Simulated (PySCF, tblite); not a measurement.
**CH₁₂BGe₂NOSi, a small molecule taken as a stand-in for a surface group (Ge site with back bonds C, O[GeH3], [BH][SiH3]): infrared bands, NMR shifts and electronic excitations**

What infrared bands, NMR shifts and electronic excitations should one expect for `[CH3][Ge]([NH2])([BH][SiH3])[O][GeH3]`?

Programs: tblite 0.8.0 and PySCF 2.14.0. All values are calculated, for the isolated system unless a continuum is named. Atoms count from 0, parts from 1.

## Step 1: Starting point

19 atoms, charge 0, multiplicity 1; geometry: distance geometry start.

## Step 2: Geometry optimisation with GFN2-xTB

What the job is given:

```
{"job": {"kind": "relax", "xc": "GFN2-xTB", "basis": "xTB"}, "charge": 0, "multiplicity": 1}
Ge     0.320246     0.678366     0.168623
C      0.346226     1.853274    -1.408325
O      2.041742     0.263467     0.491436
Ge     2.377797    -1.470594     0.481353
B     -0.784273    -0.953392    -0.254952
Si    -2.700225    -0.998257    -0.128294
N     -0.278941     1.646780     1.593029
H      0.617138     2.865017    -1.087613
H     -0.642011     1.889939    -1.913419
H      1.112535     1.454308    -2.111051
H      3.000884    -1.835203     1.845142
H      1.120238    -2.370626     0.317939
H      3.403018    -1.782547    -0.696381
H     -0.288735    -1.742071    -1.030857
H     -3.326477     0.079578    -0.884449
H     -3.188609    -0.960074     1.245721
H     -3.170261    -2.276805    -0.722968
H      0.106562     2.607233     1.653621
H     -0.079731     1.086251     2.458765
```

Level: GFN2-xTB geometry optimisation, gas phase.

Command:

```sh
$ OMP_NUM_THREADS=1 python cluster_run.py task.json out
```

The driver reads the jobs from task.json and runs them one after another.

Standard output:

```text
step      E/eV     max force
  0    -599.76477    1.464
  1    -599.91628    0.957
  2    -600.02779    0.766
  3    -600.07091    0.509
  4    -600.11350    0.402
  5    -600.13268    0.399
  6    -600.16243    0.430
  7    -600.18082    0.509
  8    -600.20477    0.477
  9    -600.22288    0.438
 10    -600.23882    0.268
 11    -600.24945    0.271
 12    -600.25898    0.265
 13    -600.27024    0.409
 14    -600.28370    0.429
 15    -600.29578    0.278
 16    -600.30311    0.193
 17    -600.30691    0.148
 18    -600.31092    0.244
 19    -600.31740    0.320
 20    -600.32618    0.296
 21    -600.33504    0.287
 22    -600.34189    0.185
 23    -600.34669    0.150
 24    -600.35001    0.138
 25    -600.35367    0.187
 26    -600.35814    0.157
 27    -600.36333    0.196
 28    -600.36923    0.200
 29    -600.37492    0.192
 30    -600.37938    0.155
 31    -600.38251    0.101
 32    -600.38465    0.110
 33    -600.38650    0.142
 34    -600.38845    0.162
 35    -600.39038    0.120
 36    -600.39233    0.112
 37    -600.39442    0.097
 38    -600.39672    0.136
 39    -600.39915    0.149
 40    -600.40143    0.148
 41    -600.40360    0.145
 42    -600.40613    0.124
 43    -600.40893    0.165
 44    -600.41222    0.150
 45    -600.41520    0.104
 46    -600.41738    0.112
 47    -600.41920    0.119
 48    -600.42111    0.135
 49    -600.42297    0.111
 50    -600.42431    0.069
 51    -600.42508    0.062
 52    -600.42567    0.045
 53    -600.42628    0.067
 54    -600.42697    0.075
 55    -600.42766    0.064
 56    -600.42836    0.065
 57    -600.42907    0.064
 58    -600.43007    0.080
 59    -600.43111    0.080
 60    -600.43201    0.055
 61    -600.43262    0.058
 62    -600.43306    0.041
 63    -600.43345    0.049
 64    -600.43384    0.047
 65    -600.43420    0.045
 66    -600.43455    0.049
 67    -600.43493    0.051
 68    -600.43538    0.050
 69    -600.43585    0.049
 70    -600.43631    0.051
 71    -600.43677    0.066
 72    -600.43727    0.062
 73    -600.43782    0.071
 74    -600.43845    0.077
 75    -600.43917    0.092
 76    -600.44004    0.123
 77    -600.44095    0.113
 78    -600.44169    0.072
 79    -600.44215    0.066
 80    -600.44248    0.046
 81    -600.44274    0.045
 82    -600.44305    0.033
 83    -600.44323    0.036
 84    -600.44342    0.032
 85    -600.44360    0.050
 86    -600.44382    0.054
 87    -600.44401    0.042
 88    -600.44417    0.027
 89    -600.44429    0.029
 90    -600.44442    0.043
 91    -600.44460    0.058
 92    -600.44488    0.068
 93    -600.44528    0.069
 94    -600.44582    0.064
 95    -600.44650    0.071
 96    -600.44731    0.094
 97    -600.44827    0.116
 98    -600.44939    0.124
 99    -600.45049    0.109
100    -600.45134    0.079
101    -600.45191    0.066
102    -600.45217    0.097
103    -600.45271    0.073
104    -600.45316    0.044
105    -600.45370    0.045
106    -600.45403    0.064
107    -600.45442    0.073
108    -600.45494    0.064
109    -600.45561    0.043
110    -600.45620    0.047
111    -600.45682    0.051
112    -600.45742    0.060
113    -600.45807    0.065
114    -600.45875    0.083
115    -600.45931    0.077
116    -600.46011    0.056
117    -600.46081    0.046
118    -600.46115    0.038
119    -600.46138    0.034
120    -600.46152    0.025
121    -600.46162    0.020
122    -600.46172    0.022
123    -600.46182    0.027
124    -600.46193    0.029
125    -600.46206    0.032
126    -600.46221    0.033
127    -600.46235    0.030
128    -600.46247    0.026
129    -600.46258    0.026
130    -600.46270    0.026
131    -600.46283    0.025
132    -600.46297    0.025
133    -600.46313    0.042
134    -600.46331    0.034
135    -600.46353    0.037
136    -600.46374    0.032
137    -600.46390    0.029
138    -600.46408    0.037
139    -600.46428    0.042
140    -600.46449    0.042
141    -600.46464    0.031
142    -600.46473    0.020
143    -600.46480    0.025
144    -600.46491    0.032
145    -600.46504    0.032
146    -600.46519    0.031
147    -600.46532    0.024
148    -600.46541    0.019
149    -600.46548    0.021
150    -600.46556    0.020
151    -600.46564    0.017
152    -600.46572    0.022
153    -600.46579    0.023
154    -600.46585    0.025
155    -600.46592    0.019
156    -600.46600    0.019
157    -600.46606    0.020
158    -600.46613    0.022
159    -600.46622    0.030
160    -600.46632    0.030
161    -600.46643    0.022
162    -600.46654    0.024
163    -600.46665    0.029
164    -600.46681    0.041
165    -600.46701    0.048
166    -600.46725    0.040
167    -600.46751    0.048
168    -600.46778    0.065
169    -600.46811    0.070
170    -600.46852    0.079
171    -600.46894    0.082
172    -600.46943    0.087
173    -600.47006    0.085
174    -600.47094    0.109
175    -600.47176    0.104
176    -600.47270    0.093
177    -600.47335    0.073
178    -600.47402    0.072
179    -600.47491    0.062
180    -600.47560    0.056
181    -600.47624    0.062
182    -600.47674    0.065
183    -600.47726    0.057
184    -600.47787    0.050
185    -600.47827    0.089
186    -600.47894    0.073
187    -600.47945    0.058
188    -600.47997    0.042
189    -600.48045    0.040
190    -600.48086    0.048
191    -600.48114    0.046
192    -600.48136    0.033
193    -600.48156    0.037
194    -600.48181    0.037
195    -600.48197    0.035
196    -600.48209    0.022
197    -600.48220    0.024
198    -600.48234    0.025
199    -600.48252    0.038
200    -600.48275    0.039
201    -600.48275    0.039
202    -600.48717    0.134
203    -600.48921    0.166
204    -600.49256    0.095
205    -600.49424    0.127
206    -600.49488    0.131
207    -600.49699    0.128
208    -600.49734    0.128
209    -600.49859    0.045
210    -600.49917    0.072
211    -600.49921    0.132
212    -600.49985    0.101
213    -600.50040    0.109
214    -600.50168    0.036
215    -600.50209    0.097
216    -600.50329    0.052
217    -600.50420    0.078
218    -600.50506    0.098
219    -600.50413    0.143
220    -600.50733    0.081
221    -600.50580    0.180
222    -600.50853    0.098
223    -600.50720    0.080
224    -600.50907    0.096
225    -600.50690    0.204
226    -600.50934    0.088
227    -600.50339    0.258
228    -600.51018    0.074
229    -600.50895    0.171
230    -600.51083    0.023
231    -600.51053    0.085
232    -600.51137    0.029
233    -600.51171    0.041
234    -600.51259    0.067
235    -600.51263    0.092
236    -600.51280    0.084
237    -600.51271    0.127
238    -600.51287    0.079
239    -600.51329    0.033
240    -600.51340    0.020
241    -600.51346    0.018
242    -600.51353    0.023
243    -600.51359    0.013
244    -600.51367    0.016
245    -600.51369    0.058
246    -600.51378    0.031
247    -600.51378    0.042
248    -600.51383    0.013
249    -600.51385    0.011
250    -600.51387    0.009
251    -600.51387    0.007
```

It took 9.9 s on 1 thread of Intel Xeon 6975P-C, shared host.

The steps of the relaxation:

| step | energy from step 0 (eV) | largest force (eV/Å) |
| --- | --- | --- |
| 0 | 0.0000 | 1.4638 |
| 10 | -0.4741 | 0.2678 |
| 20 | -0.5614 | 0.2962 |
| 30 | -0.6146 | 0.1552 |
| 40 | -0.6367 | 0.1485 |
| 50 | -0.6595 | 0.0691 |
| 60 | -0.6672 | 0.0547 |
| 70 | -0.6715 | 0.0514 |
| 80 | -0.6777 | 0.0461 |
| 90 | -0.6797 | 0.0432 |
| 100 | -0.6866 | 0.0794 |
| 110 | -0.6914 | 0.0470 |
| 120 | -0.6967 | 0.0249 |
| 130 | -0.6979 | 0.0264 |
| 140 | -0.6997 | 0.0423 |
| 150 | -0.7008 | 0.0201 |
| 160 | -0.7015 | 0.0304 |
| 170 | -0.7038 | 0.0793 |
| 180 | -0.7108 | 0.0565 |
| 190 | -0.7161 | 0.0479 |
| 200 | -0.7180 | 0.0394 |
| 210 | -0.7344 | 0.0718 |
| 220 | -0.7426 | 0.0815 |
| 230 | -0.7461 | 0.0231 |
| 240 | -0.7486 | 0.0199 |
| 250 | -0.7491 | 0.0098 |
| 251 | -0.7491 | 0.0064 |

Close pairs (by a distance rule), those that changed most:

| bond | before (Å) | after (Å) | change (Å) |
| --- | --- | --- | --- |
| Ge3–H12 | 1.592 | 1.508 | -0.085 |
| O2–Ge3 | 1.766 | 1.708 | -0.059 |
| Ge3–H11 | 1.555 | 1.505 | -0.050 |
| Ge3–H10 | 1.543 | 1.499 | -0.044 |
| B4–H13 | 1.212 | 1.169 | -0.043 |
| N6–H18 | 1.050 | 1.011 | -0.040 |
| Ge0–O2 | 1.800 | 1.837 | +0.037 |
| B4–Si5 | 1.921 | 1.955 | +0.035 |

## Step 3: Harmonic vibrations: GFN2-xTB

What the job is given:

```
{"job": {"kind": "ir", "xc": "GFN2-xTB", "basis": "xTB"}, "charge": 0, "multiplicity": 1}
Ge     0.123438     1.015902    -0.147027
C      1.273310     2.484205    -0.825357
O      1.381930    -0.205467     0.401075
Ge     1.616091    -1.876642     0.663021
B     -1.061757    -0.187964    -1.265813
Si    -2.222119    -1.511519    -0.414109
N     -0.707289     1.683329     1.337275
H      2.002739     2.771634    -0.072337
H      0.666544     3.352021    -1.070090
H      1.811241     2.174061    -1.716998
H      3.010361    -1.975805     1.204577
H      0.604092    -2.404466     1.644693
H      1.484107    -2.619280    -0.642507
H     -0.915604    -0.178520    -2.425827
H     -3.569716    -1.561432    -1.007563
H     -2.464566    -1.344565     1.031714
H     -1.667142    -2.872857    -0.555217
H     -0.132579     2.230702     1.963141
H     -1.233082     1.026660     1.897351
```

Level: GFN2-xTB harmonic vibrations, gas phase.

Standard output:

```text
mode    cm-1     km/mol
  1      38.9      1.25
  2      43.8      0.49
  3      56.5      0.14
  4      59.9      0.20
  5      82.7      0.94
  6      86.5      0.28
  7      99.5      2.18
  8     104.6      0.12
  9     139.1      3.02
 10     159.7      1.32
 11     189.8     23.43
 12     206.5     28.87
 13     219.0     19.17
 14     311.1     31.17
 15     383.9     35.72
 16     411.8     16.63
 17     505.4    273.21
 18     554.8     70.47
 19     574.8     79.26
 20     582.6     93.58
 21     590.5     13.54
 22     598.4    110.69
 23     643.6     47.74
 24     655.4    573.10
 25     717.3     11.84
 26     725.1     51.66
 27     757.7     42.86
 28     777.8    220.18
 29     793.3     96.43
 30     801.5     80.39
 31     808.9    100.38
 32     813.9    307.44
 33     826.3    353.87
 34     836.1    178.44
 35     929.3      4.34
 36    1307.5      3.35
 37    1450.7      2.03
 38    1454.1      1.86
 39    1495.8     31.38
 40    1887.8    121.22
 41    1954.9    506.22
 42    2002.7    589.14
 43    2149.0    292.44
 44    2167.9    313.93
 45    2190.4    280.81
 46    2658.0     74.02
 47    3012.5     10.42
 48    3016.3     22.49
 49    3020.0     24.42
 50    3417.7      0.49
 51    3442.5      3.51
```

Wall time 0.95 s (1 thread of Intel Xeon 6975P-C, shared host); peak memory 0.19 GiB.

The strongest bands and the atoms that carry them:

| cm⁻¹ | km/mol | atoms |
| --- | --- | --- |
| 655 | 573.1 | O2 64 %, Ge3 11 % |
| 814 | 307.4 | H16 30 %, H15 29 %, H11 14 %, H10 11 % |
| 826 | 353.9 | H12 43 %, H11 37 % |
| 1955 | 506.2 | H11 58 %, H12 39 % |
| 2003 | 589.1 | H10 85 % |
| 2168 | 313.9 | H15 89 % |

(Continued in part 2 of 2.)
